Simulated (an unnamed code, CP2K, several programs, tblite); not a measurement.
Energy against volume for CuTlO2, ordered on the wurtzite lattice (P3m1) with 4 atoms a cell, at fixed shape and fractional coordinates, computed by several methods (PBE and r2SCAN, where shown, with plane waves in the unnamed code); the cell shown is that of r2SCAN. With free coordinates or axes held, a curve is too stiff, and on another method's shape its minimum isn't the method's own volume. It is trigonal, P3m1 (No. 156); a = 3.449 Å, c = 5.647 Å in the conventional setting, 14.55 Å³ an atom. Around Cu lie 4 O at 2.02–2.04 Å; around Tl lie 4 O at 2.23–2.26 Å; around O lie 1 Cu at 2.04 Å and 3 Tl at 2.23 Å; around O lie 3 Cu at 2.02 Å and 1 Tl at 2.26 Å. All values are calculated for a non-magnetic cell, which may be hypothetical. Energies count from each curve's lowest point; fits are third-order Birch-Murnaghan.

```
CELL_PARAMETERS angstrom
3.44949 0.00000 0.00000
-1.72474 2.98734 0.00000
0.00000 0.00000 5.64681
ATOMIC_POSITIONS crystal
Cu 0.33333 0.66667 0.97863
Tl 0.66667 0.33333 0.51634
O 0.33333 0.66667 0.33934
O 0.66667 0.33333 0.91569
```

PBE/DZVP (CP2K), on the shape of the cell shown:
```tsv
V (Å³/atom)	E (meV/atom)
12.802	204.14
13.674	83.37
14.547	21.16
15.420	0.00
16.293	9.82
```
V₀ = 15.54 Å³ an atom and B₀ = 94 GPa.

PBE/SZV (CP2K), on the shape of the cell shown:
```csv
V (Å³/atom),E (meV/atom)
12.802,329.24
13.674,163.35
14.547,64.91
15.420,14.33
16.293,0.00
```
The lowest point is an end point, so the minimum isn't bracketed.

GFN2-xTB (tblite), on the shape of the cell shown, as a cluster of 72 atoms at the zone centre:
```tsv
V (Å³/atom)	E (meV/atom)
12.802	89.78
13.674	28.69
14.547	1.21
15.420	0.00
16.293	19.08
```
V₀ = 15.02 Å³ an atom and B₀ = 72 GPa.

**Question.** PBE, on the shape of its own relaxed cell, gives
```tsv
V (Å³/atom)	E (meV/atom)
14.271	18.54
14.726	4.41
15.182	0.00
15.637	3.79
16.093	14.39
```
What equilibrium volume and bulk modulus follow?

**Answer.** V₀ = 15.19 Å³ an atom and B₀ = 95 GPa.

GFN1-xTB (tblite), on the shape of the cell shown, as a cluster of 72 atoms at the zone centre:
```
V (Å³/atom)  E (meV/atom)
     12.802        201.19
     13.674         98.77
     14.547         37.28
     15.420          6.69
     16.293          0.00
```
The lowest point is an end point, so the minimum isn't bracketed.

Wall-clock times, where recorded: PBE single point in the unnamed code (5 runs, 4 atoms), 3.4 to 3.9 s each on 2 threads. They ran on Arm Neoverse V1. The times give a sense of scale. The hosts were shared with other jobs. The unnamed code was a development build.
